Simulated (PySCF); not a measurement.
# CH6GeNOP: core binding energies at several levels of theory

Aim: compute the core binding energies of CH6GeNOP (`O=C[NH][GeH2][PH2]`) at several levels, and see how far they spread and what each costs.

Programs: PySCF 2.14.0, with density-fitted response routines of our own. Each step states its level of theory. These are calculated values for one molecule in the gas phase, unless marked as measured. Atoms count from 0, in the outputs and in this text.

## Step 1: The molecule as given

11 atoms, charge 0, multiplicity 1; geometry from: GFN2-xTB. The atoms were then displaced at random by about 0.01 Å, so the start is not that level's minimum.

Bonds of the start (Å): O0–C1 1.21, C1–N2 1.33, N2–Ge3 1.83, Ge3–P4 2.32, C1–H5 1.10, N2–H6 1.03, Ge3–H7 1.51, Ge3–H8 1.55, P4–H9 1.37, P4–H10 1.39.

## Step 2: Optimising the geometry at PBE0-D3(BJ)/def2-SVP

Job settings and geometry (Å):

```
{"job": {"xc": "PBE0", "basis": "def2-SVP", "d3": "d3bj", "grid": 1, "shake": 0.01, "kind": "geom"}, "charge": 0, "multiplicity": 1}
O      1.089780    -1.040630    -1.060980
C      1.719820    -0.368760    -0.277480
N      1.138480     0.618490     0.405140
Ge    -0.637910     0.756120    -0.013930
P     -1.706050    -1.167330     0.715240
H      2.791870    -0.552590    -0.100200
H      1.708340     1.139000     1.086010
H     -0.653480     1.200230    -1.458850
H     -1.018430     1.987430     0.839710
H     -1.431770    -1.851480    -0.433750
H     -2.962520    -0.746320     0.283440
```

Launch:

```
OMP_NUM_THREADS=1 python probes_run.py task.json out
```

This one command runs all jobs of the session in turn.

Log:

```text
step   0  E = -2588.99748568  max force = 0.028700
step   1  E = -2589.00426604  max force = 0.009627
step   2  E = -2589.00447845  max force = 0.007655
step   3  E = -2589.00428210  max force = 0.010715
step   4  E = -2589.00471932  max force = 0.006046
step   5  E = -2589.00486362  max force = 0.000386
step   6  E = -2589.00487123  max force = 0.000310
optimisation converged
```

Wall time 39 s (1 thread of Arm Neoverse V2, shared host); peak memory 0.5 GiB.

Relaxation path: (the energy doesn't fall at every step)

```
step  energy from step 0 (eV)  largest force component (eV/Å)
   0                   0.0000                          1.4758
   1                  -0.1845                          0.4950
   2                  -0.1903                          0.3936
   3                  -0.1849                          0.5510
   4                  -0.1968                          0.3109
   5                  -0.2008                          0.0198
   6                  -0.2010                          0.0159
```

Close pairs (by a distance rule), those that changed most:

```
  bond  before (Å)  after (Å)  change (Å)
 P4–H9       1.365      1.425      +0.060
N2–Ge3       1.830      1.874      +0.043
P4–H10       1.394      1.431      +0.037
Ge3–H7       1.512      1.536      +0.024
 C1–N2       1.334      1.353      +0.019
 N2–H6       1.029      1.014      -0.016
 C1–H5       1.102      1.117      +0.015
Ge3–H8       1.546      1.541      -0.005
```

The end geometry stands in the next job.

```
                         at the end point                value
  point group (found at 0.08 Å tolerance)                   C1
rotational constants (GHz, main isotopes)  3.390, 1.936, 1.392
                        dipole moment (D)                 2.95
```

## Step 3: Core holes by ΔSCF: SCAN, X2C

Job settings and geometry (Å):

```
{"job": {"kind": "xps"}, "charge": 0, "multiplicity": 1}
O      1.277432    -1.175287    -1.038932
C      1.822329    -0.412410    -0.268340
N      1.172132     0.597042     0.354873
Ge    -0.660507     0.785336     0.014102
P     -1.735637    -1.147090     0.701382
H      2.907551    -0.490177    -0.017220
H      1.686261     1.171880     1.012719
H     -0.836737     1.144847    -1.468960
H     -1.068362     1.965439     0.917252
H     -1.505451    -1.815305    -0.536167
H     -3.020398    -0.650057     0.313963
```

Method: delta-SCF UKS SCAN, pcX-2 on the ionised atom, pcseg-1 elsewhere, spin-free X2C.

Log:

```text
ground state, core basis on atom 0 (O), 148 functions
  cycle   1  E = -2607.64378076  |g| = 8.97e-01
  cycle   2  E = -2606.19286521  |g| = 2.58e+00
  cycle   3  E = -2607.76513488  |g| = 3.69e-01
  cycle   4  E = -2607.78622735  |g| = 2.40e-01
  cycle   5  E = -2607.79906872  |g| = 3.33e-02
  cycle   6  E = -2607.79933209  |g| = 1.58e-02
  cycle   7  E = -2607.79941536  |g| = 3.90e-03
  cycle   8  E = -2607.79942275  |g| = 1.12e-03
  cycle   9  E = -2607.79942243  |g| = 3.03e-04
  E(ground) = -2607.95997273 Eh
hole in O 1s of atom 0
  cycle   1  E = -2587.22055662  |g| = 2.22e+00
  cycle   2  E = -2586.45112192  |g| = 2.28e+00
  cycle   3  E = -2587.87992192  |g| = 5.86e-01
  cycle   4  E = -2587.88831389  |g| = 5.83e-01
  cycle   5  E = -2588.04742698  |g| = 1.37e-01
  cycle   6  E = -2588.05594922  |g| = 5.44e-02
  cycle   7  E = -2588.05776455  |g| = 6.87e-03
  cycle   8  E = -2588.05779060  |g| = 3.90e-03
  cycle   9  E = -2588.05780510  |g| = 1.34e-03
  cycle  10  E = -2588.05780703  |g| = 8.60e-04
  cycle  11  E = -2588.05780780  |g| = 5.09e-04
  cycle  12  E = -2588.05781071  |g| = 2.51e-04
  E(ion) = -2588.21978185 Eh   <S^2> = 0.7659   hole on atom = 1.000   binding energy = 537.158 eV
ground state, core basis on atom 1 (C), 148 functions
  cycle   1  E = -2607.77449959  |g| = 8.32e-02
  cycle   2  E = -2607.76999923  |g| = 1.61e-01
  cycle   3  E = -2607.77502718  |g| = 3.10e-02
  cycle   4  E = -2607.77521033  |g| = 1.03e-02
  cycle   5  E = -2607.77523343  |g| = 1.19e-03
  cycle   6  E = -2607.77523250  |g| = 2.54e-04
  E(ground) = -2607.93836228 Eh
hole in C 1s of atom 1
  cycle   1  E = -2596.42834861  |g| = 1.50e+00
  cycle   2  E = -2594.29981755  |g| = 2.30e+00
  cycle   3  E = -2596.71140306  |g| = 6.36e-01
  cycle   4  E = -2596.69387002  |g| = 6.13e-01
  cycle   5  E = -2596.93206474  |g| = 3.05e-01
  cycle   6  E = -2596.94634427  |g| = 2.58e-01
  cycle   7  E = -2596.98085495  |g| = 5.39e-02
  cycle   8  E = -2596.98236399  |g| = 1.77e-02
  cycle   9  E = -2596.98252924  |g| = 6.14e-03
  cycle  10  E = -2596.98256862  |g| = 2.34e-03
  cycle  11  E = -2596.98257506  |g| = 1.68e-03
  cycle  12  E = -2596.98258245  |g| = 1.32e-03
  cycle  13  E = -2596.98258899  |g| = 8.89e-04
  cycle  14  E = -2596.98259223  |g| = 4.08e-04
  E(ion) = -2597.14410415 Eh   <S^2> = 0.7972   hole on atom = 1.000   binding energy = 293.727 eV
ground state, core basis on atom 2 (N), 148 functions
  cycle   1  E = -2607.78589816  |g| = 7.60e-02
  cycle   2  E = -2607.78557282  |g| = 4.85e-02
  cycle   3  E = -2607.78529108  |g| = 6.11e-02
  cycle   4  E = -2607.78598553  |g| = 1.49e-02
  cycle   5  E = -2607.78603577  |g| = 1.44e-03
  cycle   6  E = -2607.78603752  |g| = 3.81e-04
  E(ground) = -2607.94697734 Eh
hole in N 1s of atom 2
  cycle   1  E = -2592.17260657  |g| = 1.87e+00
  cycle   2  E = -2588.65318680  |g| = 2.95e+00
  cycle   3  E = -2592.42116622  |g| = 9.32e-01
  cycle   4  E = -2592.63725898  |g| = 7.84e-01
  cycle   5  E = -2592.86113915  |g| = 2.41e-01
  cycle   6  E = -2592.88867006  |g| = 7.12e-02
  cycle   7  E = -2592.89201927  |g| = 2.14e-02
  cycle   8  E = -2592.89233058  |g| = 5.43e-03
  cycle   9  E = -2592.89235078  |g| = 1.73e-03
  cycle  10  E = -2592.89235264  |g| = 5.73e-04
  cycle  11  E = -2592.89235452  |g| = 2.03e-04
  E(ion) = -2593.05176157 Eh   <S^2> = 0.7661   hole on atom = 1.000   binding energy = 405.319 eV
ground state, core basis on atom 4 (P), 159 functions
  cycle   1  E = -2607.88360775  |g| = 3.40e-01
  cycle   2  E = -2607.88342244  |g| = 3.98e-02
  cycle   3  E = -2607.88286364  |g| = 5.91e-02
  cycle   4  E = -2607.88397587  |g| = 8.17e-03
  cycle   5  E = -2607.88398190  |g| = 7.59e-03
  cycle   6  E = -2607.88399315  |g| = 6.81e-04
  cycle   7  E = -2607.88399193  |g| = 1.67e-04
  E(ground) = -2608.01702965 Eh
hole in P 1s of atom 4
  cycle   1  E = -2527.72095499  |g| = 4.72e+00
  cycle   2  E = -2524.31259926  |g| = 3.02e+00
  cycle   3  E = -2512.07996448  |g| = 3.72e+00
  cycle   4  E = -2528.50376352  |g| = 8.91e-01
  cycle   5  E = -2528.32162609  |g| = 1.15e+00
  cycle   6  E = -2528.82766030  |g| = 3.15e-01
  cycle   7  E = -2528.87020865  |g| = 1.09e-01
  cycle   8  E = -2528.87562879  |g| = 4.01e-02
  cycle   9  E = -2528.87639534  |g| = 1.37e-02
  cycle  10  E = -2528.87648688  |g| = 1.98e-03
  cycle  11  E = -2528.87649101  |g| = 9.13e-04
  cycle  12  E = -2528.87648975  |g| = 2.52e-04
  E(ion) = -2529.01038347 Eh   <S^2> = 0.7521   hole on atom = 1.000   binding energy = 2149.880 eV
hole in P 2p of atom 4
  cycle   1  E = -2602.45853997  |g| = 1.38e+00
  cycle   2  E = -2599.50657603  |g| = 2.18e+00
  cycle   3  E = -2602.20120765  |g| = 1.09e+00
  cycle   4  E = -2602.81971441  |g| = 2.26e-01
  cycle   5  E = -2602.79492758  |g| = 3.56e-01
  cycle   6  E = -2602.85209253  |g| = 5.62e-02
  cycle   7  E = -2602.85351824  |g| = 2.15e-02
  cycle   8  E = -2602.85375228  |g| = 6.03e-03
  cycle   9  E = -2602.85376669  |g| = 2.62e-03
  cycle  10  E = -2602.85377228  |g| = 7.96e-04
  cycle  11  E = -2602.85377287  |g| = 4.38e-04
  E(ion) = -2602.99763800 Eh   <S^2> = 0.7537   hole on atom = 1.002   binding energy = 136.585 eV
  2p3/2 = 136.353 eV   2p1/2 = 137.244 eV
```

Wall time 24 s (1 thread of Arm Neoverse V2, shared host); peak memory 0.54 GiB.

The holes in one table. −ε is the ground-state orbital energy:

```
     hole  stands for                   environment  ΔSCF (eV; 2p as the shell's mean)  −ε (eV)   ⟨S²⟩
O1s on O0          O0    amide-type carbonyl oxygen                             537.16    516.0  0.766
C1s on C1          C1         amide carbonyl carbon                             293.73    276.4  0.797
N1s on N2          N2           amide-type nitrogen                             405.32    386.7  0.766
P1s on P4          P4  phosphorus bonded to Ge, 2 H                            2149.88   2092.8  0.752
P2p on P4          P4  phosphorus bonded to Ge, 2 H                             136.65    125.8  0.754
```

With the spin-orbit splitting: P4 2p3/2 136.35, 2p1/2 137.24 eV. The table gives each 2p level as the mean over the whole 2p shell (two parts 2p3/2, one part 2p1/2), which differs a little from the single hole in the log.

## Step 4: X-ray photoelectron lines: B3LYP, X2C

Settings changed since step 3:

```diff
@@ -1,2 +1,2 @@
-{"job": {"kind": "xps"}, "charge": 0, "multiplicity": 1}
+{"job": {"kind": "xps", "xc": "B3LYP"}, "charge": 0, "multiplicity": 1}
 O      1.277432    -1.175287    -1.038932
```

Level: delta-SCF UKS B3LYP, pcX-2 on the ionised atom, pcseg-1 elsewhere, spin-free X2C.

Log:

```text
ground state, core basis on atom 0 (O), 148 functions
  cycle   1  E = -2607.81303730  |g| = 8.91e-01
  cycle   2  E = -2606.92871699  |g| = 2.20e+00
  cycle   3  E = -2607.95118664  |g| = 2.56e-01
  cycle   4  E = -2607.96012104  |g| = 1.72e-01
  cycle   5  E = -2607.96623970  |g| = 2.09e-02
  cycle   6  E = -2607.96633789  |g| = 8.14e-03
  cycle   7  E = -2607.96635917  |g| = 1.37e-03
  cycle   8  E = -2607.96636098  |g| = 3.48e-04
  E(ground) = -2607.97011730 Eh
hole in O 1s of atom 0
  cycle   1  E = -2587.40104155  |g| = 2.24e+00
  cycle   2  E = -2586.91033523  |g| = 2.24e+00
  cycle   3  E = -2588.10847490  |g| = 5.49e-01
  cycle   4  E = -2588.10868880  |g| = 5.22e-01
  cycle   5  E = -2588.23270855  |g| = 4.38e-02
  cycle   6  E = -2588.23344118  |g| = 1.38e-02
  cycle   7  E = -2588.23355878  |g| = 2.62e-03
  cycle   8  E = -2588.23356425  |g| = 8.32e-04
  cycle   9  E = -2588.23356404  |g| = 3.52e-04
  E(ion) = -2588.23732123 Eh   <S^2> = 0.7581   hole on atom = 1.000   binding energy = 536.957 eV
ground state, core basis on atom 1 (C), 148 functions
  cycle   1  E = -2607.94280256  |g| = 6.13e-02
  cycle   2  E = -2607.94152040  |g| = 9.46e-02
  cycle   3  E = -2607.94310093  |g| = 2.28e-02
  cycle   4  E = -2607.94317817  |g| = 1.05e-02
  cycle   5  E = -2607.94320184  |g| = 1.30e-03
  cycle   6  E = -2607.94320422  |g| = 9.42e-05
  E(ground) = -2607.94705900 Eh
hole in C 1s of atom 1
  cycle   1  E = -2596.59889936  |g| = 1.51e+00
  cycle   2  E = -2594.66068859  |g| = 2.22e+00
  cycle   3  E = -2596.91170295  |g| = 5.92e-01
  cycle   4  E = -2597.09842390  |g| = 3.26e-01
  cycle   5  E = -2597.11627763  |g| = 2.58e-01
  cycle   6  E = -2597.13581158  |g| = 1.29e-01
  cycle   7  E = -2597.14324327  |g| = 1.39e-02
  cycle   8  E = -2597.14334252  |g| = 5.37e-03
  cycle   9  E = -2597.14336410  |g| = 1.38e-03
  cycle  10  E = -2597.14336719  |g| = 6.87e-04
  cycle  11  E = -2597.14336681  |g| = 3.23e-04
  E(ion) = -2597.14722734 Eh   <S^2> = 0.7682   hole on atom = 1.000   binding energy = 293.878 eV
ground state, core basis on atom 2 (N), 148 functions
  cycle   1  E = -2607.95207625  |g| = 5.54e-02
  cycle   2  E = -2607.95179755  |g| = 4.32e-02
  cycle   3  E = -2607.95189964  |g| = 3.72e-02
  cycle   4  E = -2607.95217587  |g| = 8.78e-03
  cycle   5  E = -2607.95218349  |g| = 4.35e-04
  E(ground) = -2607.95577118 Eh
hole in N 1s of atom 2
  cycle   1  E = -2592.34992022  |g| = 1.88e+00
  cycle   2  E = -2591.39295247  |g| = 2.31e+00
  cycle   3  E = -2592.88892903  |g| = 6.67e-01
  cycle   4  E = -2592.94213720  |g| = 5.60e-01
  cycle   5  E = -2593.06017798  |g| = 5.94e-02
  cycle   6  E = -2593.06154598  |g| = 1.61e-02
  cycle   7  E = -2593.06170156  |g| = 3.82e-03
  cycle   8  E = -2593.06171331  |g| = 1.11e-03
  cycle   9  E = -2593.06171430  |g| = 4.05e-04
  E(ion) = -2593.06519545 Eh   <S^2> = 0.7594   hole on atom = 1.000   binding energy = 405.193 eV
ground state, core basis on atom 4 (P), 159 functions
  cycle   1  E = -2608.03279770  |g| = 1.94e-01
  cycle   2  E = -2608.03262475  |g| = 5.34e-02
  cycle   3  E = -2608.03183859  |g| = 7.70e-02
  cycle   4  E = -2608.03303542  |g| = 1.54e-02
  cycle   5  E = -2608.03307247  |g| = 4.49e-03
  cycle   6  E = -2608.03307729  |g| = 4.54e-04
  E(ground) = -2608.03691339 Eh
hole in P 1s of atom 4
  cycle   1  E = -2527.94048384  |g| = 4.76e+00
  cycle   2  E = -2526.02542993  |g| = 2.65e+00
  cycle   3  E = -2523.31556969  |g| = 2.56e+00
  cycle   4  E = -2528.99015829  |g| = 4.72e-01
  cycle   5  E = -2528.85392555  |g| = 7.63e-01
  cycle   6  E = -2529.08607010  |g| = 8.85e-02
  cycle   7  E = -2529.08933721  |g| = 3.17e-02
  cycle   8  E = -2529.08984913  |g| = 1.28e-02
  cycle   9  E = -2529.08991469  |g| = 4.32e-03
  cycle  10  E = -2529.08992404  |g| = 9.59e-04
  cycle  11  E = -2529.08992470  |g| = 3.18e-04
  E(ion) = -2529.09378386 Eh   <S^2> = 0.7519   hole on atom = 1.000   binding energy = 2148.152 eV
hole in P 2p of atom 4
  cycle   1  E = -2602.63288602  |g| = 1.37e+00
  cycle   2  E = -2601.82680276  |g| = 1.56e+00
  cycle   3  E = -2602.81297119  |g| = 6.44e-01
  cycle   4  E = -2602.99728463  |g| = 2.26e-01
  cycle   5  E = -2603.00606377  |g| = 1.75e-01
  cycle   6  E = -2603.01909037  |g| = 4.02e-02
  cycle   7  E = -2603.01980481  |g| = 1.20e-02
  cycle   8  E = -2603.01986419  |g| = 3.69e-03
  cycle   9  E = -2603.01987118  |g| = 9.36e-04
  cycle  10  E = -2603.01987057  |g| = 3.80e-04
  E(ion) = -2603.02369292 Eh   <S^2> = 0.7525   hole on atom = 1.002   binding energy = 136.417 eV
  2p3/2 = 136.184 eV   2p1/2 = 137.069 eV
```

It took 36 s on 1 thread of Arm Neoverse V2, shared host; peak memory 0.6 GiB.

The holes in one table. −ε is the ground-state orbital energy:

```
     hole  stands for                   environment  ΔSCF (eV; 2p as the shell's mean)  −ε (eV)   ⟨S²⟩
O1s on O0          O0    amide-type carbonyl oxygen                             536.96    520.2  0.758
C1s on C1          C1         amide carbonyl carbon                             293.88    279.8  0.768
N1s on N2          N2           amide-type nitrogen                             405.19    390.4  0.759
P1s on P4          P4  phosphorus bonded to Ge, 2 H                            2148.15   2102.3  0.752
P2p on P4          P4  phosphorus bonded to Ge, 2 H                             136.48    128.1  0.752
```

With the spin-orbit splitting: P4 2p3/2 136.18, 2p1/2 137.07 eV. The table gives each 2p level as the mean over the whole 2p shell (two parts 2p3/2, one part 2p1/2), which differs a little from the single hole in the log.

## Step 5: Core holes by ΔSCF: PBE0, X2C

Settings changed since step 4:

```diff
@@ -1,2 +1,2 @@
-{"job": {"kind": "xps", "xc": "B3LYP"}, "charge": 0, "multiplicity": 1}
+{"job": {"kind": "xps", "xc": "PBE0"}, "charge": 0, "multiplicity": 1}
 O      1.277432    -1.175287    -1.038932
```

With the program's defaults for keys left out, this is: delta-SCF UKS PBE0, pcX-2 on the ionised atom, pcseg-1 elsewhere, spin-free X2C.

Log:

```text
ground state, core basis on atom 0 (O), 148 functions
  cycle   1  E = -2607.16919081  |g| = 8.30e-01
  cycle   2  E = -2606.55388119  |g| = 1.91e+00
  cycle   3  E = -2607.29801428  |g| = 1.88e-01
  cycle   4  E = -2607.30303842  |g| = 1.22e-01
  cycle   5  E = -2607.30614272  |g| = 1.50e-02
  cycle   6  E = -2607.30618986  |g| = 5.57e-03
  cycle   7  E = -2607.30620121  |g| = 9.87e-04
  cycle   8  E = -2607.30620003  |g| = 2.18e-04
  E(ground) = -2607.30924033 Eh
hole in O 1s of atom 0
  cycle   1  E = -2586.75711442  |g| = 2.23e+00
  cycle   2  E = -2586.41315111  |g| = 2.12e+00
  cycle   3  E = -2587.48680167  |g| = 5.08e-01
  cycle   4  E = -2587.50204998  |g| = 4.44e-01
  cycle   5  E = -2587.59154372  |g| = 3.99e-02
  cycle   6  E = -2587.59210761  |g| = 1.26e-02
  cycle   7  E = -2587.59218983  |g| = 2.33e-03
  cycle   8  E = -2587.59219433  |g| = 8.17e-04
  cycle   9  E = -2587.59219490  |g| = 3.91e-04
  E(ion) = -2587.59523192 Eh   <S^2> = 0.7595   hole on atom = 1.000   binding energy = 536.445 eV
ground state, core basis on atom 1 (C), 148 functions
  cycle   1  E = -2607.28257138  |g| = 7.81e-02
  cycle   2  E = -2607.28104808  |g| = 1.05e-01
  cycle   3  E = -2607.28292706  |g| = 2.96e-02
  cycle   4  E = -2607.28307777  |g| = 1.02e-02
  cycle   5  E = -2607.28310037  |g| = 8.26e-04
  cycle   6  E = -2607.28309945  |g| = 1.01e-04
  E(ground) = -2607.28623500 Eh
hole in C 1s of atom 1
  cycle   1  E = -2595.96117101  |g| = 1.51e+00
  cycle   2  E = -2594.17551367  |g| = 2.12e+00
  cycle   3  E = -2596.27420177  |g| = 5.89e-01
  cycle   4  E = -2596.47149554  |g| = 2.82e-01
  cycle   5  E = -2596.48226728  |g| = 2.29e-01
  cycle   6  E = -2596.49801400  |g| = 1.12e-01
  cycle   7  E = -2596.50359608  |g| = 1.23e-02
  cycle   8  E = -2596.50367801  |g| = 5.18e-03
  cycle   9  E = -2596.50370133  |g| = 1.46e-03
  cycle  10  E = -2596.50370426  |g| = 7.77e-04
  cycle  11  E = -2596.50370535  |g| = 3.48e-04
  E(ion) = -2596.50683569 Eh   <S^2> = 0.7729   hole on atom = 1.000   binding energy = 293.322 eV
ground state, core basis on atom 2 (N), 148 functions
  cycle   1  E = -2607.29228391  |g| = 7.52e-02
  cycle   2  E = -2607.29205407  |g| = 4.13e-02
  cycle   3  E = -2607.29198180  |g| = 4.58e-02
  cycle   4  E = -2607.29239972  |g| = 8.25e-03
  cycle   5  E = -2607.29241408  |g| = 6.71e-04
  cycle   6  E = -2607.29241328  |g| = 1.31e-04
  E(ground) = -2607.29529474 Eh
hole in N 1s of atom 2
  cycle   1  E = -2591.70444722  |g| = 1.88e+00
  cycle   2  E = -2590.95828146  |g| = 2.16e+00
  cycle   3  E = -2592.27376023  |g| = 6.10e-01
  cycle   4  E = -2592.32848622  |g| = 4.84e-01
  cycle   5  E = -2592.41665002  |g| = 5.06e-02
  cycle   6  E = -2592.41764460  |g| = 1.19e-02
  cycle   7  E = -2592.41772766  |g| = 2.93e-03
  cycle   8  E = -2592.41773228  |g| = 1.02e-03
  cycle   9  E = -2592.41773316  |g| = 4.31e-04
  E(ion) = -2592.42050473 Eh   <S^2> = 0.7616   hole on atom = 1.000   binding energy = 404.764 eV
ground state, core basis on atom 4 (P), 159 functions
  cycle   1  E = -2607.37252981  |g| = 2.43e-01
  cycle   2  E = -2607.37223518  |g| = 5.55e-02
  cycle   3  E = -2607.37119441  |g| = 8.75e-02
  cycle   4  E = -2607.37278612  |g| = 1.26e-02
  cycle   5  E = -2607.37281062  |g| = 3.65e-03
  cycle   6  E = -2607.37281705  |g| = 3.30e-04
  E(ground) = -2607.37595923 Eh
hole in P 1s of atom 4
  cycle   1  E = -2527.30710141  |g| = 4.76e+00
  cycle   2  E = -2527.00949056  |g| = 2.19e+00
  cycle   3  E = -2525.08754586  |g| = 1.78e+00
  cycle   4  E = -2527.88955366  |g| = 7.30e-01
  cycle   5  E = -2528.38818823  |g| = 3.77e-01
  cycle   6  E = -2528.43047806  |g| = 2.19e-01
  cycle   7  E = -2528.44937077  |g| = 1.10e-01
  cycle   8  E = -2528.45425192  |g| = 5.11e-02
  cycle   9  E = -2528.45566645  |g| = 2.50e-02
  cycle  10  E = -2528.45604244  |g| = 6.31e-03
  cycle  11  E = -2528.45606894  |g| = 1.33e-03
  cycle  12  E = -2528.45607274  |g| = 6.59e-04
  cycle  13  E = -2528.45607270  |g| = 2.68e-04
  E(ion) = -2528.45923303 Eh   <S^2> = 0.7520   hole on atom = 1.000   binding energy = 2147.434 eV
hole in P 2p of atom 4
  cycle   1  E = -2601.98235601  |g| = 1.36e+00
  cycle   2  E = -2601.99890693  |g| = 1.04e+00
  cycle   3  E = -2602.34817524  |g| = 1.81e-01
  cycle   4  E = -2602.36441006  |g| = 9.35e-02
  cycle   5  E = -2602.36776231  |g| = 4.04e-02
  cycle   6  E = -2602.36846728  |g| = 1.24e-02
  cycle   7  E = -2602.36852866  |g| = 2.48e-03
  cycle   8  E = -2602.36853173  |g| = 6.73e-04
  cycle   9  E = -2602.36853132  |g| = 1.96e-04
  E(ion) = -2602.37165307 Eh   <S^2> = 0.7529   hole on atom = 1.002   binding energy = 136.174 eV
  2p3/2 = 135.940 eV   2p1/2 = 136.821 eV
```

It took 37 s on 1 thread of Arm Neoverse V2, shared host; peak memory 0.67 GiB.

Binding energies by hole, beside the orbital energy of the ground state; the difference holds orbital relaxation and, for a density functional, its self-interaction error:

```
     hole  stands for                   environment  ΔSCF (eV; 2p as the shell's mean)  −ε (eV)   ⟨S²⟩
O1s on O0          O0    amide-type carbonyl oxygen                             536.45    522.3  0.760
C1s on C1          C1         amide carbonyl carbon                             293.32    281.1  0.773
N1s on N2          N2           amide-type nitrogen                             404.76    392.3  0.762
P1s on P4          P4  phosphorus bonded to Ge, 2 H                            2147.43   2106.5  0.752
P2p on P4          P4  phosphorus bonded to Ge, 2 H                             136.23    129.0  0.753
```

With the spin-orbit splitting: P4 2p3/2 135.94, 2p1/2 136.82 eV. The table gives each 2p level as the mean over the whole 2p shell (two parts 2p3/2, one part 2p1/2), which differs a little from the single hole in the log.

(Part 1 of 3 ends here.)
